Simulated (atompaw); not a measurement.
# Pseudopotential generation for fluorine: PAW (atompaw), LDA (PW92)

Task: generate the file, and judge it by its logarithmic derivatives, its ghosts and its cutoff.

Method: atompaw 4.2.0.5, LDA (PW92), scalar-relativistic.

**1. Settings**

The settings as typed:

```
element                 : fluorine (F, Z = 9)
type                    : PAW
frozen core             : none
valence charge          : 9
reference configuration : 1s2 2s2 2p5
partial waves           : 1s (bound): rc 0.40 bohr; 2s (bound): rc 0.35 bohr; 2p (bound): rc 1.65 bohr; 2p channel at 0.7 Ry: rc 1.65 bohr; 3d channel at -0.05 Ry: rc 1.65 bohr; 3d channel at 1.75 Ry: rc 1.20 bohr
local potential         : troulliermartins scheme with l = 3 at 0 Ry, radius 1.35 bohr
core correction         : not asked for
augmentation charge     : besselshape compensation charge, radius 1.60 bohr; PAW radius 1.65 bohr; waves and projectors: custom polynom vanderbiltortho
```

The outer shells as boxes (Hund's rule for the drawing; the calculation is spin-unpolarised):

```
1s [↑↓]
2s [↑↓]
2p [↑↓][↑↓][↑ ]
```

An earlier all-electron run gives the scale for the radii.

All-electron outer shells of the reference configuration (LDA (PW92), scalar-relativistic, ld1.x):

| shell | level (eV) | outermost node (bohr) | outermost maximum (bohr) |
| --- | --- | --- | --- |
| 1s | -658.94 | – | 0.12 |
| 2s | -29.65 | 0.24 | 0.77 |
| 2p | -11.30 | – | 0.71 |

**2. The generation run**

File F.input:

```
F 9
LDA-PW scalarrelativistic loggrid 1500 logderivrange -50 5 551
2 2 0 0 0 0
2 1 5
0 0 0
v
v
v
2
1.65 1.60 1.35 1.25
n
y
0.7
n
y
-0.05
y
1.75
n
custom polynom vanderbiltortho besselshape
3 0 troulliermartins
0.40
0.35
1.65
1.65
1.65
1.20
PWSCFOUT
UPFDX 0.0125d0 UPFXMIN -7.d0 UPFZMESH 9.d0
END
```

Started as:

```console
$ atompaw < F.input > F.log
```

The output, the file F (summary file):

```text
 Completed calculations for F (AE)

 Exchange-correlation type: LDA, Perdew-Wang correlation

 Radial integration grid is logarithmic 
 r0 =   8.4897475E-04 h =   7.6407728E-03   n =      1500 rmax =   8.0000000E+01

 Scalar relativistic calculation

 AEatom converged in  29 iterations
   nz     =   9.00
   delta  =       7.027173548611E-17

 All Electron Orbital energies:         
  n  l      occupancy      energy
  1  0      2.0000000E+00 -4.8431618E+01
  2  0      2.0000000E+00 -2.1791660E+00
  2  1      5.0000000E+00 -8.3018660E-01

 Total energy
   Total                    :     -198.37776290635173

 ---
 Completed calculations for F (SC)

 Exchange-correlation type: LDA, Perdew-Wang correlation

 Radial integration grid is logarithmic 
 r0 =   8.4897475E-04 h =   7.6407728E-03   n =      1500 rmax =   8.0000000E+01

 Scalar relativistic calculation

 SCatom converged in   1 iterations
   nz     =   9.00
   delta  =       2.208499752402E-18

 Valence Electron Orbital energies:         
  n  l      occupancy      energy
   1  0      2.0000000E+00 -4.8431618E+01
   2  0      2.0000000E+00 -2.1791660E+00
   2  1      5.0000000E+00 -8.3018660E-01

 Total energy
   Total                    :     -198.37776290501637
   Valence                  :     -198.37776290501637

 PAW parameters: 
       lmax =            2
         rc =    1.6613899778275696     
        irc =          993
   rc_shape =    1.6113553190714831     
    rc_vloc =    1.3515291219388417     
    rc_core =    1.2520460186999876     
   Vloc: Norm-conserving Troullier-Martins with l= 3;e=   0.0000E+00
   Projector type: polynomial pseudization + Vanderbilt ortho.
   Bessel compensation charge shape zeroed at   1.6114E+00

 Number of basis functions     6
 No.   n  nodes  l      Energy         Cp coeff         Occ
  1    1    0    0   -0.4843162E+02 -0.3333320E-01  0.2000000E+01
  2    2    1    0   -0.2179166E+01 -0.6387491E+00  0.2000000E+01
  3    2    0    1   -0.8301866E+00 -0.2134596E+02  0.5000000E+01
  4  999    1    1    0.7000000E+00 -0.3542041E+01  0.0000000E+00
  5  999    0    2   -0.5000000E-01 -0.1699129E+03  0.0000000E+00
  6  999    1    2    0.1750000E+01 -0.8309547E+02  0.0000000E+00

 Eigenvalues of overlap operator (in the basis of projectors):
    1        9.38613664E-01
    2        2.85106917E+00
    3        4.31177807E+00
    4        2.72224472E+01
    5        2.02286731E+02
    6        9.98058809E+02

 Orbital leakage outside PAW augmentation regions
   orb  is_core?  %out_of_sphere
   1 0    F           0.00
   2 0    F           9.25
   2 1    F          16.47

 Summary of PAW energies
   Total valence energy     :   -198.37777188561972
   Smooth energy            :     42.78579772840266
   One center               :   -241.16356961402238
   Smooth kinetic           :     58.42604317630106
   Vloc energy              :    -10.57805246219933
   Smooth exch-corr         :     -8.39328726177247
   One-center xc            :    -10.86433936920418
```

Run time: 1.1 s. Hardware: 1 thread of AMD EPYC 9R45, shared host.

All-electron and pseudo partial waves u(r) = r·R(r), from the program's wave files:

```
r (bohr)   2p AE   2p PS   1s AE   1s PS
   0.063  0.0645  0.0067  1.8488  0.7618
   0.127  0.2011  0.0270  2.1269  1.3043
   0.190  0.3520  0.0594  1.8518  1.4879
   0.254  0.4960  0.1037  1.4406  1.3525
   0.317  0.6174  0.1567  1.0626  1.0552
   0.381  0.7167  0.2179  0.7529  0.7529
   0.444  0.7910  0.2832  0.5243  0.5243
   0.508  0.8447  0.3520  0.3571  0.3571
   0.571  0.8790  0.4196  0.2418  0.2418
   0.635  0.8981  0.4856  0.1613  0.1613
   0.698  0.9043  0.5458  0.1075  0.1075
   0.762  0.9003  0.6000  0.0708  0.0708
   0.825  0.8885  0.6449  0.0468  0.0468
   0.888  0.8708  0.6803  0.0308  0.0308
   0.952  0.8484  0.7060  0.0200  0.0200
   1.015  0.8230  0.7209  0.0131  0.0131
   1.079  0.7950  0.7261  0.0085  0.0085
   1.142  0.7661  0.7221  0.0056  0.0056
   1.206  0.7358  0.7102  0.0036  0.0036
   1.269  0.7057  0.6920  0.0023  0.0023
   1.333  0.6751  0.6689  0.0015  0.0015
   1.396  0.6454  0.6430  0.0010  0.0010
   1.460  0.6157  0.6150  0.0006  0.0006
   1.523  0.5871  0.5870  0.0004  0.0004
   1.587  0.5589  0.5589  0.0003  0.0003
   1.650  0.5320  0.5320  0.0002  0.0002
```

**3. Does it scatter like the atom?**

Taken from the files of the generation run. The phase is arctan(r·u′/u) with u = r·R, unwrapped, with energies in Ry. A pole is an energy at which the radial function vanishes at the test radius. The pseudo phase is shifted by a multiple of π to meet the all-electron one at the reference energy. Levels narrower than the energy grid can be missing from the poles. The last column is the largest difference on the grid between −1 and +1 Ry.

| channel | radius (bohr) | reference (Ry) | poles AE | poles PS | window around the reference with phases within 0.05 rad (Ry) | largest difference near zero (rad) |
| --- | --- | --- | --- | --- | --- | --- |
| s | 1.66 | -2.18 | -1.36 | -1.36 | the whole range | 0.000 |
| p | 1.66 | -0.83 | 0.03 | 0.03 | below 4.5 | 0.000 |
| d | 1.66 | -0.05 | none | none | the whole range | 0.000 |

Phases (rad) along the scan:

```
E (Ry)    s AE    s PS    d AE    d PS
-50.00   1.485   1.485   1.487   1.487
-47.20   1.482   1.482   1.484   1.484
-44.40   1.479   1.479   1.482   1.482
-41.60   1.476   1.476   1.479   1.479
-38.80   1.473   1.473   1.476   1.476
-36.00   1.469   1.469   1.472   1.472
-33.20   1.465   1.465   1.468   1.468
-30.40   1.460   1.460   1.464   1.464
-27.60   1.454   1.454   1.459   1.459
-24.80   1.447   1.447   1.453   1.453
-22.00   1.439   1.439   1.446   1.446
-19.20   1.429   1.429   1.438   1.438
-16.40   1.417   1.417   1.428   1.428
-13.60   1.400   1.400   1.416   1.416
-10.80   1.376   1.376   1.399   1.399
 -8.00   1.335   1.335   1.376   1.376
 -5.20   1.241   1.241   1.340   1.340
 -2.40  -0.708  -0.708   1.275   1.275
  0.40  -1.806  -1.806   1.108   1.108
  3.20  -2.273  -2.275  -0.034  -0.034
```

**4. Plane-wave convergence, by spherical Bessel functions**

This step uses the generator's waves and projectors in a separate script. Basis: spherical Bessel functions vanishing at 20 bohr, q² up to the cutoff; potential fixed at the reference.

All-electron valence levels (Ry): 1s -48.4316, 2s -2.1792, 2p -0.8302. The lowest levels of each channel (Ry) by cutoff; the last column sums, over occupied levels, occupation times the distance from the level at 400 Ry. A positive value at high cutoff is not a bound level.

```
cutoff (Ry)      s #1     s #2     p #1    d #1    f #1  Σ f·Δε (mRy)
          8   -7.3641  -0.0709  -0.2299  0.0806  0.1211       89338.5
         25  -18.9839  -0.3635  -0.8287  0.0806  0.1211       62519.4
         50  -32.1738  -0.8859  -0.8301  0.0806  0.1211       35087.9
        100  -42.9957  -1.5285  -0.8302  0.0806  0.1211       12158.7
        180  -47.6046  -2.0063  -0.8302  0.0806  0.1211        1985.1
        400  -48.4259  -2.1775  -0.8302  0.0806  0.1211           0.0
```

The sum stays within 10 mRy only somewhere over 300 Ry and within 1 mRy only somewhere over 300 Ry. The sum leaves out empty levels, which can need more. Ghost test: no level below the all-electron spectrum of its channel (s, p, d, f tested).

**5. Summary of results**

```
                                                quantity                        value
               cutoffs for 10 and 1 mRy, occupied levels  over 300 Ry and over 300 Ry
                                            bound ghosts                   none found
largest phase difference near zero energy, channels read                    0.000 rad
         lowest eigenvalue of the overlap (Bessel basis)                    0.506 (d)
        share of valence orbitals outside the PAW sphere      1s 0 %, 2s 9 %, 2p 16 %
                                                UPF file                      written
```

The potential is very hard: the looser tolerance needs over 300 Ry. It is free of bound ghosts as far as tested. Near zero energy the phases of the channels with partial waves agree within 0.001 rad.
